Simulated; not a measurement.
# LiTi: two electronic states of one cell, part 2 of 2

An SCF can end in more than one state. 

DFT, PBEsol, with U = 6.53 eV and J = 0.98 eV on Ti d, plane waves, PAW.

### 4 Run from state B

Input file input.yaml:

```yaml
crystal:
  lattice:
    - [2.95209585, 2.95209585, 0.0]
    - [0.0, 2.95209585, 2.95209585]
    - [2.95209585, 0.0, 2.95209585]
  atoms:
    - { symbol: Li, position: [0.0, 0.0, 0.0] }
    - { symbol: Li, position: [0.5, 0.5, 0.5] }
    - { symbol: Ti, position: [0.25, 0.25, 0.25], spin: 1.0 }
    - { symbol: Ti, position: [0.75, 0.75, 0.75], spin: -1.0 }
  symmetry: { detect: false, time_reversal: true }
kpoints:
  mp_grid: { grid: [7, 7, 7], shift: [0, 0, 0] }
  band_path:
    path:
      - [0.0, 0.0, 0.0]
      - [0.5, 0.5, 0.0]
      - [1.0, 0.5, 0.5]
      - [0.0, 0.0, 0.0]
      - [1.0, 1.0, 1.0]
      - [0.5, 0.5, 0.0]
      - [1.0, 1.0, 1.0]
      - [1.0, 0.5, 0.5]
    npoints: 8
magnetization:
  spin_polarized: true
scf:
  occupations: { method: fermi_dirac, width: 0.0855 }
  lower_state_search: "off"
  max_iter: 200
hamiltonian:
  pseudopotentials: { kind: paw }
  xc: pbesol
  hubbard:
    projectors: all-electron-ortho-atomic
    sites: [{ species: Ti, l: d, u: 6.53, j: 0.98 }]
basis:
  ecutwfc: 420
  fft_grid_basis: typed
output:
  forces: true
  stress: true
  eigenvalues: true
  bader: true
  populations: true
  elf: true
  write_potential: true
  volumetric_format: npy
  dos:
    e_range: [-12, 8]
    de: 0.05
    projected: { site_lists: { Li: [Li], Ti: [Ti] } }
checkpoint:
  read: saved_state
```

What it wrote:

```text
Warning: checkpoint.read: basis.xc_grid differs: saved 1, current 2 (points along each axis for each point of the dense box; where the key is left out runs that use forces, runs that use the stress, dielectric runs by a finite field, finite-displacement phonons, runs of phonons.displacement_patterns under a GGA or a meta-GGA, phonons by method: dfpt, dielectric runs by the response, runs on support functions, runs on PAW files under a meta-GGA or a hybrid on one, runs at kind: all_electron or under a hybrid on a GGA, runs under a text's formulas of a gradient, and runs on PAW files that evaluate rPW86 or Becke's exchange or LYP's correlation can take a finer level, which can go by the root key accuracy; a number is taken as typed: the saved number, typed, holds this deck to the state's level, where the deck is accepted there); the SCF iterates at this deck's level from the saved density; a trajectory continued from that state goes on on another energy surface; basis.xc_grid: 1, typed and accepted, keeps it on the saved one
Warning: RAYON_NUM_THREADS=1 ignored (pool sized by the plan → 1); use --threads N
Li: projections on atomic orbitals take those of the free atom 1s2 2s1, of charge +0.00 (hamiltonian.pseudopotentials.projection_atoms); the dataset's partial waves leave at most 8.9e-11 of an orbital's norm unspanned inside its sphere
Ti: projections on atomic orbitals take those of the free atom [Ne] 3s2 3p6 3d2 4s2, of charge +0.00 (hamiltonian.pseudopotentials.projection_atoms); the dataset's partial waves leave at most 4.1e-7 of an orbital's norm unspanned inside its sphere
Engine: dft, x86_64-unknown-linux-gnu
Pseudopotentials: kind: paw
Pseudopotential: Li, paw, valence charge 3, recommended cutoff 420 eV (normal), Li.paw
Pseudopotential: Ti, paw, valence charge 12, recommended cutoff 420 eV (normal), Ti.paw
Functional definition: PBEsol
  exchange = pbesol_x
  correlation = pbesol_c
Crystal: 4 atoms, lattice volume = 51.454 Å³
Basis set: ecut = 420 eV, 965 PW (Γ), exchange–correlation on 60×60×60 points (8 copies of the dense FFT grid, shifted against one another)
Bands: 20, of which v1, the nominal top of the filled ones, is band 15 counted from 1 (14 counted from 0)
Symmetry: 1 space group operations
k-points: 172 of 343 (time reversal used)
Non-local potential: Li, projectors of the file, l = 0: 3, l = 1: 2, l = 2: 1
Non-local potential: Ti, projectors of the file, l = 0: 3, l = 1: 2, l = 2: 3, l = 3: 1
PAW form: soft (Blöchl's): semilocal exchange-correlation on the pseudo side does not see the compensation charge
PAW frozen core: Ti, regenerated for the run's functional, and the local potential with it (the file was generated under x = pbe(κ = 0.804, μ = 0.2195149727645171), c = pbe(β = 0.06672455060314922))
PAW one-centre angular grid: Li, 110 points (default); XC on 64 Gauss nodes
PAW one-centre angular grid: Ti, 590 points (default); XC on 64 Gauss nodes
Initial density: read from a saved state, or passed on in memory by an earlier SCF of this step, an earlier step, the calling program or the single point that the run made first
Starting moments: Σ|m| = 2 μB on 2 of 4 sites; this step starts from the density that it was given
Initial wavefunctions: pseudopotential atomic-orbital guess
Functional: x = pbesol(κ = 0.804, μ = 0.12345679012345678), c = pbesol(β = 0.046)
iter 1 solved again at ethr=6.62e-6 eV; its pass at ethr=3.10e-3 eV (dr2=1.98e-3 eV) is discarded
SCF iter   1: F=—  HF=-5343.270503 eV  |F-HF|=—  |Δ(HF+E_count)|=         —  Δρ=5.75e-3 (↑5.75e-3 ↓5.75e-3)  dr2=1.93e-3  dr2_m=1.09e-2  M=0.000 μB ∫|m|=4.818 μB  β_m=1.00  ethr=6.62e-6  ⟨swp⟩=1.8  Hψ=36585  notcnv=0
preconditioner: auto → Kerker (q_TF=auto, 2.494 Å⁻¹)  [metal: Δε(μ)=0.026 eV  Ē_g=5.242 eV  σ=0.086 eV  W_gap=0.08  n_scr=14 (ndim 8)  ℏωp=16.4 eV  f_vac=0.000  D(μ)=1.82/eV (n_scr^D=14)]
spin=Collinear: Kerker preconditioning applied to the charge; magnetization (m = ρ↑ − ρ↓) channel mixes plain (no charge-response kernel on spin).
SCF iter   2: F=—  HF=-5343.389492 eV  |F-HF|=—  |Δ(HF+E_count)|=   1.19e-1  Δρ=2.27e-3 (↑2.27e-3 ↓2.27e-3)  dr2=7.26e-4  dr2_m=8.06e-5  M=-0.000 μB ∫|m|=4.809 μB  β_m=1.00  ethr=6.43e-6  ⟨swp⟩=2.1  Hψ=13506  notcnv=0
SCF iter   3: F=—  HF=-5343.395876 eV  |F-HF|=—  |Δ(HF+E_count)|=   6.38e-3  Δρ=8.21e-4 (↑8.21e-4 ↓8.21e-4)  dr2=9.57e-5  dr2_m=1.12e-5  M=-0.000 μB ∫|m|=4.808 μB  β_m=1.00  ethr=2.42e-6  ⟨swp⟩=2.0  Hψ=8771  notcnv=0
SCF iter   4: F=—  HF=-5343.396878 eV  |F-HF|=—  |Δ(HF+E_count)|=   1.00e-3  Δρ=7.53e-5 (↑7.53e-5 ↓7.53e-5)  dr2=4.21e-6  dr2_m=4.80e-7  M=-0.000 μB ∫|m|=4.809 μB  β_m=1.00  ethr=3.19e-7  ⟨swp⟩=2.0  Hψ=10774  notcnv=0
SCF iter   5: F=—  HF=-5343.396895 eV  |F-HF|=—  |Δ(HF+E_count)|=   1.71e-5  Δρ=4.04e-5 (↑4.04e-5 ↓4.04e-5)  dr2=9.37e-7  dr2_m=1.63e-7  M=-0.000 μB ∫|m|=4.810 μB  β_m=0.30  ethr=1.40e-8  ⟨swp⟩=2.8  Hψ=11730  notcnv=0
Mixer restart at iter 5: flushing history
spin-set hold released at iteration 5 (site moments contracting): the magnetisation degrees of freedom join the quasi-Newton model from the next iteration; the mixer history was flushed
SCF iter   6: F=—  HF=-5343.396906 eV  |F-HF|=—  |Δ(HF+E_count)|=   1.08e-5  Δρ=3.96e-5 (↑3.95e-5 ↓3.96e-5)  dr2=8.16e-7  dr2_m=2.18e-7  M=-0.000 μB ∫|m|=4.810 μB  β_m=0.44  ethr=3.12e-9  ⟨swp⟩=2.0  Hψ=8570  notcnv=0
SCF iter   7: F=—  HF=-5343.396931 eV  |F-HF|=—  |Δ(HF+E_count)|=   2.46e-5  Δρ=4.00e-5 (↑4.00e-5 ↓4.00e-5)  dr2=6.11e-7  dr2_m=3.83e-7  M=-0.000 μB ∫|m|=4.810 μB  β_m=0.45  ethr=2.72e-9  ⟨swp⟩=2.8  Hψ=12388  notcnv=0
SCF iter   8: F=—  HF=-5343.396945 eV  |F-HF|=—  |Δ(HF+E_count)|=   1.48e-5  Δρ=2.14e-5 (↑2.14e-5 ↓2.14e-5)  dr2=1.98e-7  dr2_m=1.11e-7  M=0.000 μB ∫|m|=4.810 μB  β_m=0.84  ethr=2.04e-9  ⟨swp⟩=2.9  Hψ=12912  notcnv=0
SCF iter   9: F=—  HF=-5343.396951 eV  |F-HF|=—  |Δ(HF+E_count)|=   5.47e-6  Δρ=8.34e-6 (↑8.34e-6 ↓8.34e-6)  dr2=3.96e-8  dr2_m=1.27e-8  M=-0.000 μB ∫|m|=4.810 μB  β_m=0.92  ethr=3.33e-10  ⟨swp⟩=9.9  Hψ=49328  notcnv=0
SCF iter  10: F=—  HF=-5343.396951 eV  |F-HF|=—  |Δ(HF+E_count)|=   4.33e-7  Δρ=7.79e-6 (↑7.77e-6 ↓7.79e-6)  dr2=2.48e-8  dr2_m=1.32e-8  M=0.000 μB ∫|m|=4.810 μB  β_m=0.96  ethr=1.32e-10  ⟨swp⟩=7.6  Hψ=32593  notcnv=0
SCF iter  11: F=—  HF=-5343.396952 eV  |F-HF|=—  |Δ(HF+E_count)|=   7.58e-7  Δρ=6.84e-6 (↑6.83e-6 ↓6.84e-6)  dr2=1.72e-8  dr2_m=1.06e-8  M=-0.000 μB ∫|m|=4.810 μB  β_m=0.52  ethr=8.27e-11  ⟨swp⟩=8.7  Hψ=37604  notcnv=0
SCF iter  12: F=—  HF=-5343.396953 eV  |F-HF|=—  |Δ(HF+E_count)|=   1.28e-6  Δρ=6.49e-6 (↑6.49e-6 ↓6.48e-6)  dr2=1.70e-8  dr2_m=9.56e-9  M=-0.000 μB ∫|m|=4.810 μB  β_m=0.23  ethr=5.73e-11  ⟨swp⟩=9.1  Hψ=38543  notcnv=0
SCF iter  13: F=—  HF=-5343.396954 eV  |F-HF|=—  |Δ(HF+E_count)|=   8.37e-7  Δρ=7.61e-6 (↑7.61e-6 ↓7.59e-6)  dr2=1.83e-8  dr2_m=1.50e-8  M=-0.000 μB ∫|m|=4.810 μB  β_m=0.28  ethr=5.65e-11  ⟨swp⟩=8.2  Hψ=37024  notcnv=0
SCF iter  14: F=-5343.396955 eV  HF=-5343.396955 eV  |F-HF|=7.67e-8  |Δ(HF+E_count)|=   1.06e-6  Δρ=5.44e-6 (↑5.41e-6 ↓5.44e-6)  dr2=1.47e-8  dr2_m=5.33e-9  M=-0.000 μB ∫|m|=4.810 μB  ethr=5.65e-11  ⟨swp⟩=9.1  Hψ=38599  notcnv=0
SCF 1 converged in 14 iterations: F = -5343.396955 eV  dr2 = 1.47e-8
  Residual-converged pass: ⟨swp⟩=1.0  Hψ=8258  notcnv=0  max |occ|·‖R‖ = 7.1e-9 eV (tolerance 1.0e-8 eV)  dr2=1.47e-8  dr2_m=5.33e-9  dr2_onsite=7.62e-8  max |Δocc| = 1.3e-10
NSCF: frozen V_eff on 57 k-points
SCF converged after 14 iterations
Magnetization: -0.0000 μB (15.0000 up, 15.0000 down)
Absolute magnetization: 4.8042 μB (∫|ρ↑−ρ↓|, with the PAW one-centre terms)
Spin contamination: 2.6970 ħ² per cell (⟨S²⟩ above its minimum at these occupations)
Per-site moments (μB) at R_I (Å): [(6.415169145610152e-8, 1.0545933752089787), (4.347567259091109e-8, 1.054593375208979), (1.840804301144218, 1.0545933752089791), (-1.8408054912743346, 1.0545933752089787)]
Free energy (F): -5343.396955 eV
Harris-Foulkes:  -5343.396955 eV  (|F-HF|=7.67e-8)
Internal energy: -5343.353947 eV  (E = F + TS)
E sigma→0 (E₀):  -5343.375451 eV
Entropy (-TS):   -0.043008 eV (-10.752 meV/atom)
Fermi energy:    11.428827 eV
--- Per-component energies (eV) ---
  E_band       = -476.043309
  E_kinetic    = 609.125442
  E_local      = -2036.002959  (includes V_loc(G=0)·N_el)
  E_nonlocal   = -32.973489
  E_hartree    = 822.858924
  E_xc         = -217.529942
  E_vxc        = -274.329638  (∫ρ·V_xc dr)
  E_hubbard    = 2.502159  (on-site DFT+U / exact-exchange correction)
  E_vhub       = -11.694311  (the Hubbard potential's part of the band-sum identity)
  E_paw        = -2092.501799  (= ΣΔE_a)
  E_vpaw       = -375.884637  (= ΣTr[D̂ρ^β])
  E_aug_tail   = 0.000294  (compensation charges beyond the density's cutoff)
  E_ewald      = -2399.111347
  E_core_change = 0.278769  (= ΣΔE_core)
  E_smearing   = -0.043008  (= −TS)
  E_closure    = -0.000000  (closes the sum)
  Σ components = -5343.396955   (vs F -5343.396955, Δ=0.00e0)
--- DFT+U+J on-site energies (Liechtenstein; fll double counting; per corrected site; eV) ---
  site 2 (l=d): U=6.5300  J=0.9800  Tr N=3.0088  E_int=18.724925  E_dc=17.473845  E_U=1.251080
  site 3 (l=d): U=6.5300  J=0.9800  Tr N=3.0088  E_int=18.724943  E_dc=17.473864  E_U=1.251079
--- Forces (eV/Å), atoms counted from 1 ---
  atom   1  Li    -0.00000020    -0.00000012     0.00000001
  atom   2  Li     0.00000006     0.00000021     0.00000007
  atom   3  Ti     0.00000031    -0.00000019    -0.00000012
  atom   4  Ti    -0.00000015    -0.00000005    -0.00000002
  max |Σ_I F_I| component: 1.50e-7 eV/Å
--- Stress (GPa, compression-positive) ---
       43.228699      -0.567981      -0.570786
       -0.568149      43.232116      -0.570136
       -0.570583      -0.570381      43.233883
  P = ⅓ Tr σ = 43.2316 GPa (432.316 kbar)
--- Band table (eV; the first three rows and the last of 344) ---
  k-point 0 ↑: bands = ["-45.1857", "-43.4085", "-33.7743", "-33.7405", "-21.6966", "-21.6966", "-21.6862", "-19.9017", "-19.9016", "-19.8746", "5.2777", "7.6399", "7.6856", "7.6860", "12.8965", "12.8966", "15.4449", "15.4459", "15.9484", "17.3000"]
  k-point 1 ↑: bands = ["-45.1851", "-43.4086", "-33.7734", "-33.7413", "-21.6965", "-21.6942", "-21.6840", "-19.9066", "-19.9033", "-19.8769", "5.5193", "7.7166", "7.7424", "7.8597", "12.8430", "12.9356", "14.5340", "14.9711", "15.6552", "16.4155"]
  k-point 2 ↑: bands = ["-45.1838", "-43.4086", "-33.7711", "-33.7432", "-21.6966", "-21.6887", "-21.6788", "-19.9180", "-19.9072", "-19.8818", "6.2073", "7.8028", "7.9718", "8.3453", "12.0186", "13.0166", "13.2530", "14.0244", "15.2718", "15.6138"]
  k-point 171 ↓: bands = ["-45.1790", "-43.4050", "-33.7676", "-33.7467", "-21.7009", "-21.6859", "-21.6804", "-19.9238", "-19.9097", "-19.8845", "7.3452", "8.0721", "8.3312", "9.1488", "9.8072", "12.2963", "12.7326", "13.7588", "14.6519", "15.3611"]
Occupation matrices written to <dir>
--- Löwdin populations: 4 sites ---
  site symbol       q [e]    m [muB]
     0     Li      2.7689    -0.0000
     1     Li      2.7689    -0.0000
     2     Ti     12.0066     2.5818
     3     Ti     12.0066    -2.5818
  spilling = 0.014966 (of n_electrons = 30.000000)
--- Bader charges: 4 sites ---
  site symbol  charge [e]  shift [e]    m [muB]
     0     Li      0.7289     0.0015     0.0000
     1     Li      0.7289     0.0015     0.0000
     2     Ti     -0.7288     0.0015     2.3625
     3     Ti     -0.7289     0.0015    -2.3625
  estimated error of the sums over rays = 6.7e-4 e
```

Run time: 92 s. Hardware: 1 thread of an x86-64 CPU, shared host; peak memory 0.81 GiB.

### 5 State B: levels and charges

Counts of states in windows (eV from the Fermi level; tetrahedra), total and projected:

```csv
from,to,total,up,down,Li s,Ti s,Ti d
-6.0,-5.0,0.33,0.16,0.16,0.12,0.19,0.01
-5.0,-4.0,0.94,0.47,0.47,0.26,0.47,0.19
-4.0,-3.0,4.18,2.09,2.09,0.36,0.53,3.16
-3.0,-2.0,2.49,1.24,1.24,0.16,0.32,1.90
-2.0,-1.0,0.93,0.47,0.47,0.14,0.36,0.37
-1.0,0.0,1.00,0.50,0.50,0.31,0.27,0.28
0.0,1.0,2.08,1.04,1.04,0.54,0.17,0.71
1.0,2.0,1.85,0.92,0.92,0.18,0.07,1.11
2.0,3.0,2.85,1.43,1.43,0.10,0.07,2.34
```

Gathered by element (positive charge: electrons given up): Löwdin charges also hold the electrons that the projection spills.

```csv
element,atoms,Bader charge (e),Bader volume (Å³),Löwdin charge (e),"Bader moment, size (μB)"
Li,2,+0.73,3.1,+0.23,0.00
Ti,2,-0.73,22.6,-0.01,2.36
```

Löwdin charges rest on a small set of atomic orbitals that misses 1.5 % of the electrons, so they need not add up to the cell's charge and can differ from Bader's even in sign.

Eigenvalues of the corrected shells' occupation matrices:

```csv
atom,shell,spin,eigenvalues
Ti3,d,up,0.03 0.03 0.89 0.89 0.90
Ti3,d,down,0.03 0.03 0.04 0.08 0.08
Ti4,d,up,0.03 0.03 0.04 0.08 0.08
Ti4,d,down,0.03 0.03 0.89 0.89 0.90
```

The main site moments: Ti3 up, Ti4 down.

### 6 Comparison

The summary covers parts 1 to 2.

```csv
state,free energy (meV/atom),largest site moment (μB),size of the net moment (μB/cell),gap (eV),pressure (GPa),largest force (eV/Å),SCF cycles
A,38.4,1.79,3.39,metal,41.8,0.00,16
B,0.0,1.84,0.00,metal,43.2,0.00,14
```

**Reading.** State B wins by 38.4 meV per atom over A. At the same volume their pressures differ by 1.5 GPa. Every run converged, so convergence alone does not show that a state is the lowest.

Caveats: atoms or cell far from equilibrium.
